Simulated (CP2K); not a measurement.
# CH5FNSi (SMILES C[N][SiH2]F): PM6

What is the vertical electron affinity of CH5FNSi at PM6? 

Program for the calculation: CP2K 2026.2.

1 further run of the same task is left out (set aside as unsound or not needed).

### Step 1. The molecule

CH5FNSi has 9 atoms, charge 0, and is taken as a doublet. SMILES: `C[N][SiH2]F`. Geometry: relaxed at GFN2-xTB. This is one conformer, not always the lowest.

Bond lengths: C1–N2 1.389 Å, N2–Si3 1.682 Å, Si3–F4 1.603 Å, C1–H5 1.095 Å, C1–H6 1.099 Å, C1–H7 1.098 Å, Si3–H8 1.461 Å, Si3–H9 1.461 Å. Some angles: C1–N2–Si3 135.8°, N2–Si3–F4 104.6°, N2–C1–H5 109.3°, N2–C1–H6 111.6°, N2–C1–H7 112.0°, N2–Si3–H8 113.9°, N2–Si3–H9 113.9°, F4–Si3–H8 105.5°, F4–Si3–H9 105.3°, H5–C1–H6 108.5°.

### Step 2. Energy and forces at PM6

job.inp

```
&GLOBAL
    PROJECT job
    RUN_TYPE ENERGY_FORCE
    PRINT_LEVEL MEDIUM
&END GLOBAL
&FORCE_EVAL
    METHOD Quickstep
    &DFT
        MULTIPLICITY 2
        UKS T
        ! Quickstep
        &QS
            METHOD PM6
            EPS_DEFAULT 1.0E-10
            &SE
                &COULOMB
                    CUTOFF [angstrom] 50
                    RC_RANGE [angstrom] 0
                &END COULOMB
                &EXCHANGE
                    CUTOFF [angstrom] 50
                    RC_RANGE [angstrom] 0
                &END EXCHANGE
            &END SE
        &END QS
        &POISSON
            PERIODIC NONE
            POISSON_SOLVER ANALYTIC
        &END POISSON
        &SCF
            SCF_GUESS ATOMIC
            EPS_SCF 1.0E-07
            MAX_SCF 100
            &DIAGONALIZATION
                ALGORITHM STANDARD
            &END DIAGONALIZATION
            &MIXING
                METHOD DIRECT_P_MIXING
                ALPHA 0.4
            &END MIXING
        &END SCF
        ! extra output
        &PRINT
            &MOMENTS
                PERIODIC F
                REFERENCE COM
                MAX_MOMENT 1
            &END MOMENTS
            &MO ON
                ENERGIES T
                OCCUPATION_NUMBERS T
                NDIGITS 6
                &EACH
                    QS_SCF 0
                &END EACH
                ADD_LAST NUMERIC
            &END MO
            &HIRSHFELD OFF
            &END HIRSHFELD
        &END PRINT
    &END DFT
    ! atoms, cell and kinds
    &SUBSYS
        &CELL
            ABC 10.3 12.3 10.7
            PERIODIC NONE
        &END CELL
        &COORD
            UNIT bohr
            C     -0.2620105     2.6765514    -0.6901469
            N     -0.9880055     0.4147382     0.4249427
            Si     0.2331733    -2.5109736     0.6513130
            F     -1.7884179    -4.0573932     2.2955826
            H     -1.7254333     4.1025576    -0.3603141
            H      1.5282215     3.3773941     0.0953367
            H      0.0198988     2.4775632    -2.7368148
            H      2.5935546    -2.6306310     2.0790200
            H      0.3890001    -3.8498068    -1.7589382
        &END COORD
        &TOPOLOGY
            &CENTER_COORDINATES
            &END CENTER_COORDINATES
        &END TOPOLOGY
    &END SUBSYS
    ! extra output
    &PRINT
        &FORCES ON
        &END FORCES
    &END PRINT
&END FORCE_EVAL
```

Started as:

```sh
$ OMP_NUM_THREADS=1 cp2k.psmp -i job.inp -o job.out
```

The program printed:

```text
CP2K| version string:                                       CP2K version 2026.2
[...]
 GLOBAL| Method name                                                        CP2K
[...]
 GLOBAL| Run type                                                   ENERGY_FORCE
[...]
                             - Atoms:                                          9
[...]
                             - Spherical basis functions:                     26
[...]
 Number of electrons:                                                         13
[...]
     1 P_Mix/Diag. 0.40E+00    0.0     0.41226443       -27.9981862171 -2.80E+01
[...]
    32 DIIS/Diag.  0.70E-07    0.0     0.00000009       -33.6141716412  1.07E-13
  *** SCF run converged in    32 steps ***
  Core-core repulsion energy [eV]:                           1388.35778715821584
  Core Hamiltonian energy [eV]:                             -1499.00524266468892
  Two-electron integral energy [eV]:                        -1608.08134408439787
  Electronic energy [eV]:                                   -2303.04591470688774
  Total energy [eV]:                                         -914.68812754867213
  Atomic reference energy [eV]:                               912.10046522780510
  Heat of formation [kcal/mol]:                               -59.67291545103107
[...]
 SE_DIPOLE| Moment [Debye]         -2.15161488      -2.57598970       2.00156903
 SE_DIPOLE| Derivative [a.u.]       0.00000000       0.00000000       0.00000000
 ENERGY| Total FORCE_EVAL ( QS ) energy [hartree]            -33.614171641192989
 FORCES| Atomic forces [hartree/bohr]
 FORCES|   Atom     x               y               z               |f|
 FORCES|      1 -3.81179406E-03  2.07873033E-02 -5.22753578E-03   2.17708265E-02
 FORCES|      2 -2.40467395E-03 -3.10612310E-03  3.05198502E-03   4.97444169E-03
 FORCES|      3  2.38694993E-04 -4.39610152E-02  1.30692118E-02   4.58631893E-02
 FORCES|      4  5.02013083E-03 -2.11829367E-03 -2.11885224E-03   5.84623096E-03
 FORCES|      5 -5.44164896E-03  1.20586936E-02 -7.95549840E-04   1.32535480E-02
 FORCES|      6  8.31117731E-03  5.79684359E-03  2.12525572E-03   1.03535393E-02
 FORCES|      7  2.10779990E-03  2.26520962E-03 -1.00103106E-02   1.04776101E-02
 FORCES|      8 -2.80627579E-03  3.79936133E-03 -1.36220720E-03   4.91588637E-03
 FORCES|      9 -1.21341028E-03  4.47802054E-03  1.26800314E-03   4.80966365E-03
 FORCES| Sum     1.38777878E-17 -1.24900090E-15  9.88792381E-17
 FORCES| Total atomic force                                       1.25298562E-15
[...]
```

It took 0.34 s on 1 thread of Arm Neoverse V1, shared host.

### Step 3. The singlet anion, same level

gas.inp

```
&GLOBAL
  PROJECT gas
  RUN_TYPE ENERGY_FORCE
  PRINT_LEVEL MEDIUM
&END

&FORCE_EVAL
  METHOD QUICKSTEP
  &DFT
    CHARGE -1
    &QS
      METHOD PM6
      EPS_DEFAULT 1.0E-10
      &SE
        &COULOMB
          CUTOFF [angstrom] 50
          RC_RANGE [angstrom] 0
        &END
        &EXCHANGE
          CUTOFF [angstrom] 50
          RC_RANGE [angstrom] 0
        &END
      &END
    &END
    &POISSON
      PERIODIC NONE
      POISSON_SOLVER ANALYTIC
    &END
    &SCF
      SCF_GUESS ATOMIC
      EPS_SCF 1.0E-07
      MAX_SCF 80
      &DIAGONALIZATION
        ALGORITHM STANDARD
      &END
      &MIXING
        METHOD DIRECT_P_MIXING
        ALPHA 0.4
      &END
    &END
    # extra output
    &PRINT
      &MOMENTS
        PERIODIC F
        REFERENCE COM
        MAX_MOMENT 1
      &END
      &MO ON
        ENERGIES T
        OCCUPATION_NUMBERS T
        NDIGITS 6
        &EACH
          QS_SCF 0
        &END
        ADD_LAST NUMERIC
      &END
      &HIRSHFELD OFF
      &END
    &END
  &END
  # atoms, cell and kinds
  &SUBSYS
    &CELL
      ABC 10.3 12.3 10.7
      PERIODIC NONE
    &END
    &COORD
      UNIT bohr
      C     -0.2620105     2.6765514    -0.6901469
      N     -0.9880055     0.4147382     0.4249427
      Si     0.2331733    -2.5109736     0.6513130
      F     -1.7884179    -4.0573932     2.2955826
      H     -1.7254333     4.1025576    -0.3603141
      H      1.5282215     3.3773941     0.0953367
      H      0.0198988     2.4775632    -2.7368148
      H      2.5935546    -2.6306310     2.0790200
      H      0.3890001    -3.8498068    -1.7589382
    &END
    &TOPOLOGY
      &CENTER_COORDINATES
      &END
    &END
  &END
  &PRINT
    &FORCES ON
    &END
  &END
&END
```

Started as:

```sh
$ OMP_NUM_THREADS=1 cp2k.psmp -i gas.inp > gas.out 2>&1
```

The program printed:

```text
CP2K| version string:                                       CP2K version 2026.2
[...]
 GLOBAL| Method name                                                        CP2K
[...]
 GLOBAL| Run type                                                   ENERGY_FORCE
[...]
                             - Atoms:                                          9
[...]
                             - Spherical basis functions:                     26
[...]
 Number of electrons:                                                         26
[...]
     1 P_Mix/Diag. 0.40E+00    0.0     0.83333778       -28.1837447809 -2.82E+01
[...]
    19 DIIS/Diag.  0.48E-07    0.0     0.00000006       -33.7005536543 -3.06E-13
  *** SCF run converged in    19 steps ***
  Core-core repulsion energy [eV]:                           1388.35778715821584
  Core Hamiltonian energy [eV]:                             -1526.49716412581256
  Two-electron integral energy [eV]:                        -1557.79864939520985
  Electronic energy [eV]:                                   -2305.39648882341771
  Total energy [eV]:                                         -917.03870166520187
  Atomic reference energy [eV]:                               912.10046522780510
  Heat of formation [kcal/mol]:                              -113.87844659238212
[...]
 SE_DIPOLE| Moment [Debye]         -1.19822777      -0.77950036       0.90808846
 SE_DIPOLE| Derivative [a.u.]       0.00000000       0.00000000       0.00000000
 ENERGY| Total FORCE_EVAL ( QS ) energy [hartree]            -33.700553654284349
 FORCES| Atomic forces [hartree/bohr]
 FORCES|   Atom     x               y               z               |f|
 FORCES|      1  8.60911630E-03  3.46274525E-02 -1.49375096E-02   3.86821218E-02
 FORCES|      2  2.83069487E-02 -1.19588531E-01  2.10184156E-02   1.24677480E-01
 FORCES|      3 -3.97652557E-02  7.70112375E-02 -1.82101158E-03   8.66909589E-02
 FORCES|      4  1.70077125E-03 -1.03654542E-02  2.43827055E-03   1.07833403E-02
 FORCES|      5 -4.02325093E-03  9.44542801E-03 -1.01506365E-03   1.03166377E-02
 FORCES|      6  5.74908582E-03  8.46050178E-03  9.29834610E-04   1.02711572E-02
 FORCES|      7  4.31711529E-04  5.23943614E-03 -8.77786992E-03   1.02317675E-02
 FORCES|      8 -3.30308119E-03 -4.02043898E-03 -3.71778675E-03   6.39501472E-03
 FORCES|      9  2.29395423E-03 -8.09631409E-04  5.88272078E-03   6.36585680E-03
 FORCES| Sum    -4.16333634E-16 -6.93889390E-16 -2.56739074E-16
 FORCES| Total atomic force                                       8.48958853E-16
[...]
```

It took 0.28 s on 1 thread of Arm Neoverse V1, shared host.

### Step 4. Outcome

At PM6:

| quantity | value |
| --- | --- |
| doublet CH5FNSi: total energy | -33.61417 Eh |
| doublet CH5FNSi: dipole moment | 3.91 D |
| doublet CH5FNSi: HOMO energy (highest over α and β) | -9.30 eV |
| doublet CH5FNSi: heat of formation at this unrelaxed shape | -59.7 kcal/mol |
| doublet CH5FNSi: largest force on an atom | 2.358 eV/Å |
| singlet anion: total energy | -33.70055 Eh |
| singlet anion: HOMO energy | -3.21 eV |
| singlet anion: heat of formation at this unrelaxed shape | -113.9 kcal/mol |
| singlet anion: largest force on an atom | 6.411 eV/Å |
| vertical electron affinity (to the singlet anion) | 2.351 eV |

**Reading.** At fixed nuclei the extra electron is bound by 2.35 eV (54 kcal/mol). The largest force (doublet CH5FNSi) is 2.36 eV/Å: the shape isn't a stationary point for this species at this level. A minimal valence basis can't be trusted even for the sign of an electron affinity.
